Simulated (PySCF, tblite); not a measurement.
# C4H6CaN2 (+2), an ion with solvent molecules: NMR shifts, interaction energy, spin-spin couplings and core binding energies, part 2 of 3

tblite 0.8.0 and PySCF 2.14.0. Atoms count from 0, parts from 1. The steps go on from the part before.

## (5) Interaction energy: wB97M-D3(BJ)/def2-SVPD

Job settings and geometry (Å):

```
{"job": {"kind": "inter", "xc": "wB97M-D3(BJ)", "basis": "def2-SVPD", "pairs": true}, "charge": 2, "multiplicity": 1, "parts": [{"atoms": "0-0", "charge": 2, "multiplicity": 1}, {"atoms": "1-6", "charge": 0, "multiplicity": 1}, {"atoms": "7-12", "charge": 0, "multiplicity": 1}]}
Ca     0.976607    -1.318116    -0.905588
C      5.816679    -1.830018    -0.461291
C      4.394666    -1.677919    -0.589711
N      3.246353    -1.553531    -0.692586
H      6.085534    -2.892342    -0.571601
H      6.137484    -1.472310     0.529846
H      6.322390    -1.241588    -1.243118
C     -2.382756    -4.607640    -2.239302
C     -1.396077    -3.641667    -1.845843
N     -0.601303    -2.859535    -1.527125
H     -2.568966    -5.304106    -1.406525
H     -2.020159    -5.170833    -3.113572
H     -3.320084    -4.091067    -2.499860
```

Level: wB97M-D3(BJ)/def2-SVPD interaction energy, counterpoise and uncorrected, gas phase.

Log:

```text
part 1, own basis, geometry of the cluster
coarse grid: 7336 points
cycle   1  E = -676.8673418042  dE =  6.169e-01  |g| = 6.664e-02  |ddm| = 2.404e+00
cycle   2  E = -676.8688628599  dE = -1.521e-03  |g| = 3.736e-03  |ddm| = 1.079e-01
cycle   3  E = -676.8688669505  dE = -4.091e-06  |g| = 2.772e-04  |ddm| = 4.611e-03
final grid: 13080 points
cycle   4  E = -676.8689146380  dE = -2.544e-08  |g| = 3.151e-05  |ddm| = 3.893e-04
cycle   5  E = -676.8689146383  dE = -3.212e-10  |g| = 3.647e-06  |ddm| = 4.565e-05
converged SCF energy = -676.8689146383

part 2, own basis, geometry of the cluster
coarse grid: 22896 points
cycle   1  E = -132.6272868120  dE =  2.798e-01  |g| = 4.757e-01  |ddm| = 3.013e+00
cycle   2  E = -132.5673929183  dE =  5.989e-02  |g| = 7.647e-01  |ddm| = 1.208e+00
cycle   3  E = -132.6907843031  dE = -1.234e-01  |g| = 3.575e-02  |ddm| = 7.565e-01
cycle   4  E = -132.6911686238  dE = -3.843e-04  |g| = 7.595e-03  |ddm| = 1.090e-01
cycle   5  E = -132.6911893151  dE = -2.069e-05  |g| = 2.500e-03  |ddm| = 2.506e-02
cycle   6  E = -132.6911915474  dE = -2.232e-06  |g| = 6.627e-04  |ddm| = 8.564e-03
final grid: 49528 points
cycle   7  E = -132.6911823691  dE = -1.198e-07  |g| = 5.202e-04  |ddm| = 3.226e-03
cycle   8  E = -132.6911823500  dE =  1.904e-08  |g| = 6.690e-04  |ddm| = 1.188e-03
cycle   9  E = -132.6911824378  dE = -8.779e-08  |g| = 8.748e-05  |ddm| = 7.063e-04
cycle  10  E = -132.6911824398  dE = -1.984e-09  |g| = 3.003e-05  |ddm| = 1.331e-04
cycle  11  E = -132.6911824402  dE = -3.349e-10  |g| = 2.449e-06  |ddm| = 1.288e-04
converged SCF energy = -132.6911824402

part 3, own basis, geometry of the cluster
coarse grid: 22896 points
cycle   1  E = -132.6272689204  dE =  2.797e-01  |g| = 4.757e-01  |ddm| = 3.013e+00
cycle   2  E = -132.5673172107  dE =  5.995e-02  |g| = 7.649e-01  |ddm| = 1.208e+00
cycle   3  E = -132.6907781321  dE = -1.235e-01  |g| = 3.576e-02  |ddm| = 7.565e-01
cycle   4  E = -132.6911627306  dE = -3.846e-04  |g| = 7.595e-03  |ddm| = 1.090e-01
cycle   5  E = -132.6911834306  dE = -2.070e-05  |g| = 2.500e-03  |ddm| = 2.507e-02
cycle   6  E = -132.6911856625  dE = -2.232e-06  |g| = 6.630e-04  |ddm| = 8.562e-03
final grid: 49528 points
cycle   7  E = -132.6911719101  dE = -1.181e-07  |g| = 5.231e-04  |ddm| = 3.004e-03
cycle   8  E = -132.6911718911  dE =  1.899e-08  |g| = 6.711e-04  |ddm| = 1.180e-03
cycle   9  E = -132.6911719794  dE = -8.833e-08  |g| = 8.853e-05  |ddm| = 7.095e-04
cycle  10  E = -132.6911719814  dE = -2.027e-09  |g| = 2.995e-05  |ddm| = 1.328e-04
cycle  11  E = -132.6911719818  dE = -3.358e-10  |g| = 2.309e-06  |ddm| = 1.275e-04
converged SCF energy = -132.6911719818

part 1, own basis, relaxed alone: E = -676.8689146383 (as before)

part 2, own basis, relaxed alone
coarse grid: 22896 points
cycle   1  E = -132.6282224674  dE =  2.683e-01  |g| = 4.754e-01  |ddm| = 3.004e+00
cycle   2  E = -132.5696680143  dE =  5.855e-02  |g| = 7.600e-01  |ddm| = 1.206e+00
cycle   3  E = -132.6913628606  dE = -1.217e-01  |g| = 3.516e-02  |ddm| = 7.540e-01
cycle   4  E = -132.6917404747  dE = -3.776e-04  |g| = 7.386e-03  |ddm| = 1.077e-01
cycle   5  E = -132.6917601660  dE = -1.969e-05  |g| = 2.524e-03  |ddm| = 2.499e-02
cycle   6  E = -132.6917624118  dE = -2.246e-06  |g| = 6.881e-04  |ddm| = 8.343e-03
final grid: 49528 points
cycle   7  E = -132.6917619260  dE = -1.302e-07  |g| = 5.338e-04  |ddm| = 3.259e-03
cycle   8  E = -132.6917619141  dE =  1.190e-08  |g| = 6.577e-04  |ddm| = 1.223e-03
cycle   9  E = -132.6917619986  dE = -8.445e-08  |g| = 9.616e-05  |ddm| = 7.185e-04
cycle  10  E = -132.6917620009  dE = -2.356e-09  |g| = 3.129e-05  |ddm| = 1.358e-04
cycle  11  E = -132.6917620013  dE = -3.654e-10  |g| = 1.882e-06  |ddm| = 1.340e-04
converged SCF energy = -132.6917620013

part 3, own basis, relaxed alone: E = -132.6917620013 (as before)

cluster
final grid: 112128 points
cycle   1  E = -942.4396843980  dE = -7.657e-02  |g| = 4.836e-01  |ddm| = 2.558e+00
cycle   2  E = -942.3845273196  dE =  5.516e-02  |g| = 7.100e-01  |ddm| = 1.286e+00
cycle   3  E = -942.4891648935  dE = -1.046e-01  |g| = 1.808e-02  |ddm| = 6.317e-01
cycle   4  E = -942.4892832461  dE = -1.184e-04  |g| = 3.714e-03  |ddm| = 7.099e-02
cycle   5  E = -942.4892898844  dE = -6.638e-06  |g| = 7.575e-04  |ddm| = 1.651e-02
cycle   6  E = -942.4892900985  dE = -2.141e-07  |g| = 2.963e-04  |ddm| = 2.372e-03
cycle   7  E = -942.4892901290  dE = -3.051e-08  |g| = 1.002e-04  |ddm| = 9.239e-04
cycle   8  E = -942.4892901316  dE = -2.579e-09  |g| = 6.177e-05  |ddm| = 2.542e-04
cycle   9  E = -942.4892901325  dE = -9.431e-10  |g| = 1.219e-05  |ddm| = 9.663e-05
converged SCF energy = -942.4892901325

part 1 in the basis of the cluster
final grid: 112128 points
cycle   1  E = -676.8706046253  dE = -1.690e-03  |g| = 4.878e-03  |ddm| = 4.982e-01
cycle   2  E = -676.8706094114  dE = -4.786e-06  |g| = 8.443e-04  |ddm| = 2.068e-02
cycle   3  E = -676.8706095681  dE = -1.567e-07  |g| = 2.483e-04  |ddm| = 4.751e-03
cycle   4  E = -676.8706095821  dE = -1.399e-08  |g| = 1.100e-05  |ddm| = 4.739e-04
cycle   5  E = -676.8706095821  dE = -3.695e-11  |g| = 9.716e-07  |ddm| = 6.578e-05
converged SCF energy = -676.8706095821

part 2 in the basis of the cluster
final grid: 112128 points
cycle   1  E = -132.6926838179  dE = -1.494e-03  |g| = 8.497e-03  |ddm| = 1.116e+00
cycle   2  E = -132.6927385626  dE = -5.474e-05  |g| = 2.017e-03  |ddm| = 1.266e-01
cycle   3  E = -132.6927412655  dE = -2.703e-06  |g| = 1.847e-03  |ddm| = 1.845e-02
cycle   4  E = -132.6927419843  dE = -7.188e-07  |g| = 2.424e-04  |ddm| = 1.701e-03
cycle   5  E = -132.6927420024  dE = -1.814e-08  |g| = 5.896e-05  |ddm| = 8.208e-04
cycle   6  E = -132.6927420036  dE = -1.231e-09  |g| = 5.985e-06  |ddm| = 2.513e-04
cycle   7  E = -132.6927420037  dE = -1.788e-11  |g| = 7.050e-07  |ddm| = 3.414e-05
converged SCF energy = -132.6927420037

part 3 in the basis of the cluster
final grid: 112128 points
cycle   1  E = -132.6926723365  dE = -1.493e-03  |g| = 8.495e-03  |ddm| = 1.113e+00
cycle   2  E = -132.6927270933  dE = -5.476e-05  |g| = 2.011e-03  |ddm| = 1.265e-01
cycle   3  E = -132.6927298095  dE = -2.716e-06  |g| = 1.826e-03  |ddm| = 1.846e-02
cycle   4  E = -132.6927305113  dE = -7.018e-07  |g| = 2.424e-04  |ddm| = 1.681e-03
cycle   5  E = -132.6927305295  dE = -1.814e-08  |g| = 5.883e-05  |ddm| = 8.266e-04
cycle   6  E = -132.6927305307  dE = -1.218e-09  |g| = 5.990e-06  |ddm| = 2.492e-04
cycle   7  E = -132.6927305307  dE = -1.870e-11  |g| = 7.363e-07  |ddm| = 3.458e-05
converged SCF energy = -132.6927305307

parts 1 and 2 in the basis of the cluster
final grid: 112128 points
cycle   1  E = -809.6672224032  dE = -4.942e-02  |g| = 3.458e-01  |ddm| = 1.865e+00
cycle   2  E = -809.6431856657  dE =  2.404e-02  |g| = 4.907e-01  |ddm| = 9.815e-01
cycle   3  E = -809.6931384520  dE = -4.995e-02  |g| = 1.802e-02  |ddm| = 4.511e-01
cycle   4  E = -809.6932758005  dE = -1.373e-04  |g| = 3.333e-03  |ddm| = 7.470e-02
cycle   5  E = -809.6932814855  dE = -5.685e-06  |g| = 6.388e-04  |ddm| = 1.535e-02
cycle   6  E = -809.6932816386  dE = -1.531e-07  |g| = 2.276e-04  |ddm| = 2.369e-03
cycle   7  E = -809.6932816582  dE = -1.952e-08  |g| = 6.241e-05  |ddm| = 9.297e-04
cycle   8  E = -809.6932816599  dE = -1.738e-09  |g| = 1.405e-05  |ddm| = 2.456e-04
cycle   9  E = -809.6932816600  dE = -1.166e-10  |g| = 2.876e-06  |ddm| = 6.673e-05
converged SCF energy = -809.6932816600

parts 1 and 3 in the basis of the cluster
final grid: 112128 points
cycle   1  E = -809.6671972626  dE = -4.941e-02  |g| = 3.459e-01  |ddm| = 1.863e+00
cycle   2  E = -809.6431200452  dE =  2.408e-02  |g| = 4.910e-01  |ddm| = 9.823e-01
cycle   3  E = -809.6931327378  dE = -5.001e-02  |g| = 1.802e-02  |ddm| = 4.514e-01
cycle   4  E = -809.6932701283  dE = -1.374e-04  |g| = 3.334e-03  |ddm| = 7.487e-02
cycle   5  E = -809.6932758165  dE = -5.688e-06  |g| = 6.381e-04  |ddm| = 1.538e-02
cycle   6  E = -809.6932759695  dE = -1.529e-07  |g| = 2.273e-04  |ddm| = 2.372e-03
cycle   7  E = -809.6932759890  dE = -1.947e-08  |g| = 6.239e-05  |ddm| = 9.295e-04
cycle   8  E = -809.6932759907  dE = -1.735e-09  |g| = 1.408e-05  |ddm| = 2.460e-04
cycle   9  E = -809.6932759908  dE = -1.329e-10  |g| = 2.886e-06  |ddm| = 6.677e-05
converged SCF energy = -809.6932759908

parts 2 and 3 in the basis of the cluster
final grid: 112128 points
cycle   1  E = -265.3818103089  dE = -3.017e-03  |g| = 2.485e-02  |ddm| = 1.615e+00
cycle   2  E = -265.3817816679  dE =  2.864e-05  |g| = 3.335e-02  |ddm| = 1.857e-01
cycle   3  E = -265.3820118897  dE = -2.302e-04  |g| = 3.048e-03  |ddm| = 3.021e-02
cycle   4  E = -265.3820159386  dE = -4.049e-06  |g| = 3.500e-04  |ddm| = 1.795e-02
cycle   5  E = -265.3820159893  dE = -5.071e-08  |g| = 9.675e-05  |ddm| = 1.201e-03
cycle   6  E = -265.3820159937  dE = -4.420e-09  |g| = 2.405e-05  |ddm| = 5.686e-04
cycle   7  E = -265.3820159940  dE = -2.175e-10  |g| = 8.215e-06  |ddm| = 7.385e-05
converged SCF energy = -265.3820159940

Interaction energy (kcal/mol)
  counterpoise     -147.978
  uncorrected      -150.989
  dispersion part    -1.638
  deformation         0.711
  binding          -147.267

Decomposition of the uncorrected value (kcal/mol)
  electrostatic    -132.977
  Pauli              62.803
  orbital           -79.177
  dispersion         -1.638

Charge of each part in the cluster: 1.880 0.060 0.060

Pairs (kcal/mol): 1-2 -82.842, 1-3 -82.845, 2-3 2.044
  two-body sum -163.643, many-body rest 15.665
```

Wall time 83 s (1 thread of Arm Neoverse V1, shared host); peak memory 0.83 GiB.

Contacts at this geometry (a selection, picked against the atoms' radii; other short pairs can be missing):

```
   atoms  distance (Å)  kind (by distance and angle)  angle (°)
Ca0···N9          2.29              bonding distance          –
Ca0···N3          2.29              bonding distance          –
```

The decomposition goes in steps from the parts' own densities: electrostatics between them unchanged, then the rise on making their orbitals orthogonal (called Pauli here; it holds the exchange-correlation between the parts too, so it can be small or negative at long range), then orbital relaxation, then the dispersion term. Charges of the parts share the cluster's density out in proportion to the parts' own densities.

The SCF energies in the log hold no dispersion term; the tabulated energies do.

The parts:

```
part  SMILES  deformation (kcal/mol)  HOMO alone (eV)  charge in the cluster (e)
   1  [Ca+2]                    0.00           -48.22                      1.880
   2    CC#N                    0.35           -11.93                      0.060
   3    CC#N                    0.36           -11.93                      0.060
```

## (6) Interaction energy: PBE0-D3(BJ)/def2-SVPD

The job, as its differences from that of step 5:

```diff
@@ -1,2 +1,2 @@
-{"job": {"kind": "inter", "xc": "wB97M-D3(BJ)", "basis": "def2-SVPD", "pairs": true}, "charge": 2, "multiplicity": 1, "parts": [{"atoms": "0-0", "charge": 2, "multiplicity": 1}, {"atoms": "1-6", "charge": 0, "multiplicity": 1}, {"atoms": "7-12", "charge": 0, "multiplicity": 1}]}
+{"job": {"kind": "inter", "xc": "PBE0", "basis": "def2-SVPD", "disp": "d3bj"}, "charge": 2, "multiplicity": 1, "parts": [{"atoms": "0-0", "charge": 2, "multiplicity": 1}, {"atoms": "1-6", "charge": 0, "multiplicity": 1}, {"atoms": "7-12", "charge": 0, "multiplicity": 1}]}
 Ca     0.976607    -1.318116    -0.905588
```

Method: PBE0-D3(BJ)/def2-SVPD interaction energy, counterpoise and uncorrected, gas phase.

Log:

```text
part 1, own basis, geometry of the cluster
coarse grid: 2424 points
cycle   1  E = -676.6396670211  dE =  6.147e-01  |g| = 7.453e-02  |ddm| = 2.405e+00
cycle   2  E = -676.6415207782  dE = -1.854e-03  |g| = 5.694e-03  |ddm| = 1.297e-01
cycle   3  E = -676.6415292576  dE = -8.479e-06  |g| = 9.648e-05  |ddm| = 9.853e-03
final grid: 13080 points
cycle   4  E = -676.6341400216  dE = -1.706e-07  |g| = 5.899e-05  |ddm| = 1.288e-03
cycle   5  E = -676.6341400224  dE = -8.486e-10  |g| = 5.474e-06  |ddm| = 9.735e-05
converged SCF energy = -676.6341400224

part 2, own basis, geometry of the cluster
coarse grid: 5096 points
cycle   1  E = -132.4422915313  dE =  2.136e-01  |g| = 3.815e-01  |ddm| = 2.964e+00
cycle   2  E = -132.3032223599  dE =  1.391e-01  |g| = 8.795e-01  |ddm| = 1.312e+00
cycle   3  E = -132.4803366242  dE = -1.771e-01  |g| = 6.220e-02  |ddm| = 8.876e-01
cycle   4  E = -132.4812439068  dE = -9.073e-04  |g| = 2.279e-02  |ddm| = 1.009e-01
cycle   5  E = -132.4813696654  dE = -1.258e-04  |g| = 3.116e-03  |ddm| = 2.893e-02
cycle   6  E = -132.4813720399  dE = -2.374e-06  |g| = 7.431e-04  |ddm| = 4.741e-03
final grid: 49528 points
cycle   7  E = -132.4978189015  dE = -8.284e-06  |g| = 4.183e-03  |ddm| = 2.417e-02
cycle   8  E = -132.4978191186  dE = -2.171e-07  |g| = 4.148e-03  |ddm| = 1.059e-02
cycle   9  E = -132.4978234105  dE = -4.292e-06  |g| = 2.877e-04  |ddm| = 4.987e-03
cycle  10  E = -132.4978234240  dE = -1.348e-08  |g| = 1.756e-04  |ddm| = 4.367e-04
cycle  11  E = -132.4978234304  dE = -6.364e-09  |g| = 3.809e-05  |ddm| = 1.755e-04
cycle  12  E = -132.4978234307  dE = -3.520e-10  |g| = 2.946e-06  |ddm| = 4.623e-05
converged SCF energy = -132.4978234307

part 3, own basis, geometry of the cluster
coarse grid: 5096 points
cycle   1  E = -132.4426337486  dE =  2.135e-01  |g| = 3.816e-01  |ddm| = 2.962e+00
cycle   2  E = -132.3033797404  dE =  1.393e-01  |g| = 8.800e-01  |ddm| = 1.313e+00
cycle   3  E = -132.4807061714  dE = -1.773e-01  |g| = 6.223e-02  |ddm| = 8.886e-01
cycle   4  E = -132.4816143289  dE = -9.082e-04  |g| = 2.279e-02  |ddm| = 1.009e-01
cycle   5  E = -132.4817401025  dE = -1.258e-04  |g| = 3.116e-03  |ddm| = 2.892e-02
cycle   6  E = -132.4817424781  dE = -2.376e-06  |g| = 7.433e-04  |ddm| = 4.743e-03
final grid: 49528 points
cycle   7  E = -132.4978113372  dE = -8.254e-06  |g| = 4.229e-03  |ddm| = 2.113e-02
cycle   8  E = -132.4978116279  dE = -2.906e-07  |g| = 4.166e-03  |ddm| = 1.102e-02
cycle   9  E = -132.4978159473  dE = -4.319e-06  |g| = 2.001e-04  |ddm| = 5.048e-03
cycle  10  E = -132.4978159556  dE = -8.282e-09  |g| = 9.383e-05  |ddm| = 3.078e-04
cycle  11  E = -132.4978159566  dE = -1.038e-09  |g| = 6.457e-05  |ddm| = 1.284e-04
cycle  12  E = -132.4978159576  dE = -9.367e-10  |g| = 2.162e-06  |ddm| = 6.467e-05
converged SCF energy = -132.4978159576

part 1, own basis, relaxed alone: E = -676.6341400224 (as before)

part 2, own basis, relaxed alone
coarse grid: 5096 points
cycle   1  E = -132.4429118113  dE =  2.049e-01  |g| = 3.836e-01  |ddm| = 2.957e+00
cycle   2  E = -132.3041822862  dE =  1.387e-01  |g| = 8.802e-01  |ddm| = 1.311e+00
cycle   3  E = -132.4810894502  dE = -1.769e-01  |g| = 6.034e-02  |ddm| = 8.896e-01
cycle   4  E = -132.4819366286  dE = -8.472e-04  |g| = 2.259e-02  |ddm| = 9.873e-02
cycle   5  E = -132.4820605549  dE = -1.239e-04  |g| = 3.160e-03  |ddm| = 2.858e-02
cycle   6  E = -132.4820629904  dE = -2.435e-06  |g| = 7.299e-04  |ddm| = 4.706e-03
final grid: 49528 points
cycle   7  E = -132.4981485624  dE = -8.482e-06  |g| = 4.220e-03  |ddm| = 2.242e-02
cycle   8  E = -132.4981488118  dE = -2.494e-07  |g| = 4.167e-03  |ddm| = 1.091e-02
cycle   9  E = -132.4981531552  dE = -4.343e-06  |g| = 3.942e-04  |ddm| = 4.966e-03
cycle  10  E = -132.4981531854  dE = -3.018e-08  |g| = 1.766e-04  |ddm| = 5.154e-04
cycle  11  E = -132.4981531919  dE = -6.465e-09  |g| = 3.359e-05  |ddm| = 1.799e-04
cycle  12  E = -132.4981531922  dE = -2.860e-10  |g| = 3.040e-06  |ddm| = 4.413e-05
converged SCF energy = -132.4981531922

part 3, own basis, relaxed alone: E = -132.4981531922 (as before)

cluster
final grid: 112128 points
cycle   1  E = -941.7369286386  dE =  7.592e-03  |g| = 7.478e-01  |ddm| = 2.886e+00
cycle   2  E = -941.1095175480  dE =  6.274e-01  |g| = 1.822e+00  |ddm| = 2.584e+00
cycle   3  E = -941.8744205297  dE = -7.649e-01  |g| = 4.966e-02  |ddm| = 1.773e+00
cycle   4  E = -941.8750203230  dE = -5.998e-04  |g| = 7.300e-03  |ddm| = 1.557e-01
cycle   5  E = -941.8750348389  dE = -1.452e-05  |g| = 2.214e-03  |ddm| = 1.795e-02
cycle   6  E = -941.8750360078  dE = -1.169e-06  |g| = 7.970e-04  |ddm| = 4.204e-03
cycle   7  E = -941.8750361269  dE = -1.191e-07  |g| = 4.047e-04  |ddm| = 1.291e-03
cycle   8  E = -941.8750361576  dE = -3.064e-08  |g| = 1.553e-04  |ddm| = 4.889e-04
cycle   9  E = -941.8750361630  dE = -5.386e-09  |g| = 1.760e-05  |ddm| = 1.835e-04
cycle  10  E = -941.8750361630  dE = -7.162e-11  |g| = 1.585e-06  |ddm| = 4.153e-05
converged SCF energy = -941.8750361630

part 1 in the basis of the cluster
final grid: 112128 points
cycle   1  E = -676.6360746268  dE = -1.935e-03  |g| = 4.105e-03  |ddm| = 5.536e-01
cycle   2  E = -676.6360781776  dE = -3.551e-06  |g| = 1.617e-03  |ddm| = 2.304e-02
cycle   3  E = -676.6360787638  dE = -5.862e-07  |g| = 2.555e-04  |ddm| = 5.716e-03
cycle   4  E = -676.6360787791  dE = -1.529e-08  |g| = 9.413e-06  |ddm| = 6.278e-04
cycle   5  E = -676.6360787791  dE = -3.604e-11  |g| = 1.261e-07  |ddm| = 2.931e-05
converged SCF energy = -676.6360787791

part 2 in the basis of the cluster
final grid: 112128 points
cycle   1  E = -132.4993071248  dE = -1.478e-03  |g| = 3.467e-03  |ddm| = 1.124e+00
cycle   2  E = -132.4993146661  dE = -7.541e-06  |g| = 1.281e-03  |ddm| = 4.138e-02
cycle   3  E = -132.4993145847  dE =  8.144e-08  |g| = 1.571e-03  |ddm| = 3.678e-03
cycle   4  E = -132.4993150669  dE = -4.822e-07  |g| = 5.737e-04  |ddm| = 1.699e-03
cycle   5  E = -132.4993151435  dE = -7.662e-08  |g| = 1.275e-05  |ddm| = 6.507e-04
cycle   6  E = -132.4993151435  dE = -4.795e-11  |g| = 4.087e-06  |ddm| = 3.755e-05
converged SCF energy = -132.4993151435

part 3 in the basis of the cluster
final grid: 112128 points
cycle   1  E = -132.4992946061  dE = -1.477e-03  |g| = 3.467e-03  |ddm| = 1.121e+00
cycle   2  E = -132.4993021555  dE = -7.549e-06  |g| = 1.274e-03  |ddm| = 4.137e-02
cycle   3  E = -132.4993020771  dE =  7.845e-08  |g| = 1.561e-03  |ddm| = 3.676e-03
cycle   4  E = -132.4993025525  dE = -4.755e-07  |g| = 5.745e-04  |ddm| = 1.691e-03
cycle   5  E = -132.4993026293  dE = -7.679e-08  |g| = 1.273e-05  |ddm| = 6.496e-04
cycle   6  E = -132.4993026294  dE = -4.661e-11  |g| = 4.047e-06  |ddm| = 3.769e-05
converged SCF energy = -132.4993026294

Interaction energy (kcal/mol)
  counterpoise     -152.664
  uncorrected      -155.745
  dispersion part    -1.848
  deformation         0.411
  binding          -152.252

Decomposition of the uncorrected value (kcal/mol)
  electrostatic    -131.862
  Pauli              59.865
  orbital           -81.900
  dispersion         -1.848

Charge of each part in the cluster: 1.866 0.067 0.067
```

It took 28 s on 1 thread of Arm Neoverse V1, shared host; peak memory 0.78 GiB.

Counterpoise interaction energy: -152.7 kcal/mol.

(Continued in part 3 of 3.)
